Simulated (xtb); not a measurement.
**GFN1-xTB run of InSiH3ClOF (SMILES [F][In]([Cl])[O][SiH3])**

What is the vertical ionisation energy of InSiH3ClOF at GFN1-xTB? 

The calculation is run with xtb 6.7.1.

22 further runs of the same task are left out: 22 set aside as unsound or not needed.

**1. The system as given**

InSiH3ClOF has 8 atoms, charge 0, and is taken as a singlet. SMILES: `[F][In]([Cl])[O][SiH3]`. Geometry: a GFN2-xTB relaxation, a rough one for these elements and not checked as a minimum. This is one conformer, not always the lowest.

Bond lengths: F1–In2 1.976 Å, In2–Cl3 2.284 Å, In2–O4 1.963 Å, O4–Si5 1.628 Å, Si5–H6 1.470 Å, Si5–H7 1.470 Å, Si5–H8 1.467 Å. Angles: F1–In2–Cl3 122.9°, F1–In2–O4 111.9°, Cl3–In2–O4 125.3°, In2–O4–Si5 130.8°, O4–Si5–H6 111.5°, O4–Si5–H7 111.1°, O4–Si5–H8 96.4°, H6–Si5–H7 110.6°, H6–Si5–H8 113.2°, H7–Si5–H8 113.3°.

**2. Energy and forces at GFN1-xTB**

The input, coord:

```
$coord
     -0.184777420466     -3.605899801966      3.352695398527  f
      2.297755789455     -2.250153588376      0.915685690949  in
      6.249891211975     -3.913036989001      0.426624569896  cl
      0.956258110844      0.665637130138     -0.944711884223  o
     -1.827138395378      1.974480341315     -0.892895593886  si
     -2.468662620166      2.906720033116      1.643286940713  h
     -3.774331091454      0.217224018026     -1.809790709554  h
     -1.248995584810      4.005047754009     -2.690894412422  h
$end
```

Command:

```bash
$ xtb --gfn 1 --json --grad -- coord > coord.out 2> xtb.err
```

The log of the run:

```text
* xtb version 6.7.1
[...]
          :  # basis functions                  44          :
[...]
          :  # electrons                        30          :
[...]
          :  Hamiltonian                  GFN1-xTB          :
[...]
          :  net charge                          0          :
          :  unpaired electrons                  0          :
[...]
   *** convergence criteria satisfied after 10 iterations ***
[...]
         ::                     SUMMARY                     ::
         :::::::::::::::::::::::::::::::::::::::::::::::::::::
         :: total energy             -19.232643230352 Eh    ::
         :: gradient norm              0.036790135997 Eh/a0 ::
         :: HOMO-LUMO gap              3.408940139822 eV    ::
         ::.................................................::
         :: SCC energy               -19.287588772884 Eh    ::
         :: -> electrostatic           0.066410309565 Eh    ::
         :: repulsion energy           0.057518271884 Eh    ::
         :: dispersion energy         -0.002572729352 Eh    ::
         :: halogen bond corr.         0.000000000000 Eh    ::
         :: add. restraining           0.000000000000 Eh    ::
         :: total charge               0.000000000000 e     ::
         :::::::::::::::::::::::::::::::::::::::::::::::::::::
[...]
        15        2.0000           -0.4327201             -11.7749 (HOMO)
        16                         -0.3074438              -8.3660 (LUMO)
[...]
     #   Z sym  total        # sym  WBO       # sym  WBO       # sym  WBO
 ---------------------------------------------------------------------------
     1   9 f    1.045 --     2 in   0.728     3 cl   0.187     4 o    0.113
     2  49 in   2.465 --     3 cl   0.937     1 f    0.728     4 o    0.666
     3  17 cl   1.284 --     2 in   0.937     1 f    0.187     4 o    0.160
     4   8 o    2.428 --     5 si   1.463     2 in   0.666     3 cl   0.160
                             1 f    0.113
     5  14 si   4.319 --     4 o    1.463     6 h    0.923     7 h    0.923
                             8 h    0.918
     6   1 h    0.990 --     5 si   0.923
     7   1 h    0.990 --     5 si   0.923
     8   1 h    0.985 --     5 si   0.918
 ---------------------------------------------------------------------------
[...]
          | TOTAL ENERGY              -19.232643230352 Eh   |
          | GRADIENT NORM               0.036790135997 Eh/α |
          | HOMO-LUMO GAP               3.408940139822 eV   |
           -------------------------------------------------
[...]
```

Standard error:

```text
normal termination of xtb
```

Wall time 0.038 s (1 thread of Intel Xeon Platinum 8488C (Sapphire Rapids), shared host).

**3. The doublet cation, same level**

The input, mol.coord:

```
$coord
     -0.184777420466     -3.605899801966      3.352695398527  f
      2.297755789455     -2.250153588376      0.915685690949  in
      6.249891211975     -3.913036989001      0.426624569896  cl
      0.956258110844      0.665637130138     -0.944711884223  o
     -1.827138395378      1.974480341315     -0.892895593886  si
     -2.468662620166      2.906720033116      1.643286940713  h
     -3.774331091454      0.217224018026     -1.809790709554  h
     -1.248995584810      4.005047754009     -2.690894412422  h
$end
```

Command:

```bash
$ xtb mol.coord --grad --chrg 1 --uhf 1 --json --gfn 1 > out.txt 2> xtb.err
```

The log of the run:

```text
* xtb version 6.7.1
[...]
          :  # basis functions                  44          :
[...]
          :  # electrons                        29          :
[...]
          :  Hamiltonian                  GFN1-xTB          :
[...]
          :  net charge                          1          :
          :  unpaired electrons                  1          :
[...]
   *** convergence criteria satisfied after 22 iterations ***
[...]
         ::                     SUMMARY                     ::
         :::::::::::::::::::::::::::::::::::::::::::::::::::::
         :: total energy             -18.704014144353 Eh    ::
         :: gradient norm              0.061495208378 Eh/a0 ::
         :: HOMO-LUMO gap              4.268582091319 eV    ::
         ::.................................................::
         :: SCC energy               -18.758959686885 Eh    ::
         :: -> electrostatic           0.122728029981 Eh    ::
         :: repulsion energy           0.057518271884 Eh    ::
         :: dispersion energy         -0.002572729352 Eh    ::
         :: halogen bond corr.         0.000000000000 Eh    ::
         :: add. restraining           0.000000000000 Eh    ::
         :: total charge               1.000000000022 e     ::
         :::::::::::::::::::::::::::::::::::::::::::::::::::::
[...]
        15        1.4455           -0.6187460             -16.8369 (HOMO)
        16                         -0.4618785             -12.5684 (LUMO)
[...]
     #   Z sym  total        # sym  WBO       # sym  WBO       # sym  WBO
 ---------------------------------------------------------------------------
     1   9 f    1.050 --     2 in   0.718     3 cl   0.202
     2  49 in   2.313 --     3 cl   0.961     1 f    0.718     4 o    0.588
     3  17 cl   1.292 --     2 in   0.961     1 f    0.202     4 o    0.129
     4   8 o    2.418 --     5 si   1.574     2 in   0.588     3 cl   0.129
     5  14 si   3.885 --     4 o    1.574     7 h    0.773     6 h    0.773
                             8 h    0.703
     6   1 h    0.822 --     5 si   0.773
     7   1 h    0.823 --     5 si   0.773
     8   1 h    0.765 --     5 si   0.703
 ---------------------------------------------------------------------------
[...]
          | TOTAL ENERGY              -18.704014144353 Eh   |
          | GRADIENT NORM               0.061495208378 Eh/α |
          | HOMO-LUMO GAP               4.268582091319 eV   |
           -------------------------------------------------
[...]
```

Standard error:

```text
normal termination of xtb
```

Wall time 0.042 s (1 thread of Intel Xeon Platinum 8488C (Sapphire Rapids), shared host).

**4. What came out**

Level: GFN1-xTB.

| quantity | value |
| --- | --- |
| singlet InSiH3ClOF: total energy | -19.23264 Eh |
| singlet InSiH3ClOF: dipole moment | 1.73 D |
| singlet InSiH3ClOF: HOMO energy | -11.77 eV |
| singlet InSiH3ClOF: LUMO energy | -8.37 eV |
| singlet InSiH3ClOF: HOMO–LUMO gap | 3.41 eV |
| singlet InSiH3ClOF: dispersion energy | -6.75 kJ/mol |
| singlet InSiH3ClOF: largest force on an atom | 1.066 eV/Å |
| doublet cation: total energy | -18.70401 Eh |
| doublet cation: HOMO energy (partly filled) | -16.84 eV |
| doublet cation: LUMO energy | -12.57 eV |
| doublet cation: dispersion energy | -6.75 kJ/mol |
| doublet cation: largest force on an atom | 1.905 eV/Å |
| vertical ionisation energy (to the doublet cation) | 14.385 eV |

The vertical ionisation energy comes to 14.38 eV (332 kcal/mol). The largest force (singlet InSiH3ClOF) is 1.07 eV/Å: the shape isn't a stationary point for this species at this level. No empirical shift is applied, and without it xTB methods put this difference several eV too high.
